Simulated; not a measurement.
# CdF2: the cost of one run

Program: an electronic-structure code. Level of theory: DFT, PBE, no spin polarisation, plane waves, PAW. These are calculated values, not measurements.

## (1) The cell

The structure is cubic, space group Fm-3m (No. 225). The conventional cell has a = 5.658 Å, b = 5.658 Å, c = 5.658 Å, α = 90.00°, β = 90.00°, γ = 90.00°. Around Cd (site symmetry m-3m) lie 8 F at 2.45 Å. Around F (site symmetry -43m) lie 4 Cd at 2.45 Å.

The coordinates stand in the input below.

The first density is read from a saved solution for the starting cell.

## (2) The relaxation

Contents of input.yaml:

```yaml
crystal:
  lattice:
    - [0.0, 2.829073, 2.829073]
    - [2.829073, 0.0, 2.829073]
    - [2.829073, 2.829073, 0.0]
  atoms:
    - { symbol: Cd, position: [0.0, 0.0, 0.0] }
    - { symbol: F, position: [0.25, 0.25, 0.25] }
    - { symbol: F, position: [0.75, 0.75, 0.75] }
  symmetry: { tolerance: 0.0003 }
kpoints:
  mp_grid: { grid: [8, 8, 8], shift: [0, 0, 0] }
magnetization:
  spin_polarized: false
scf:
  occupations: { method: fermi_dirac }
  lower_state_search: "off"
hamiltonian:
  pseudopotentials: { kind: paw }
  xc: pbe
basis:
  ecutwfc: 420
  fft_grid_basis: typed
relax:
  max_steps: 40
  cell: { p_target: 5.0 }
  f_tol: 0.03
output:
  forces: true
  stress: true
  eigenvalues: true
  bader: true
  populations: true
  elf: true
  write_potential: true
  volumetric_format: npy
  dos:
    e_range: [-12, 8]
    de: 0.05
    projected: { site_lists: { Cd: [Cd], F: [F] } }
checkpoint:
  read: saved_state
```

Started as:

```sh
dft run input.yaml --threads 2 --pin off --max-ram 2560MiB --backend cpu --events-out ev --progress --plain --runs-dir out
```

**Question.** How long does this run take on 2 threads of an Arm CPU, shared host, and how much memory does it need?

About 24 s, with a peak of 0.35 GiB.
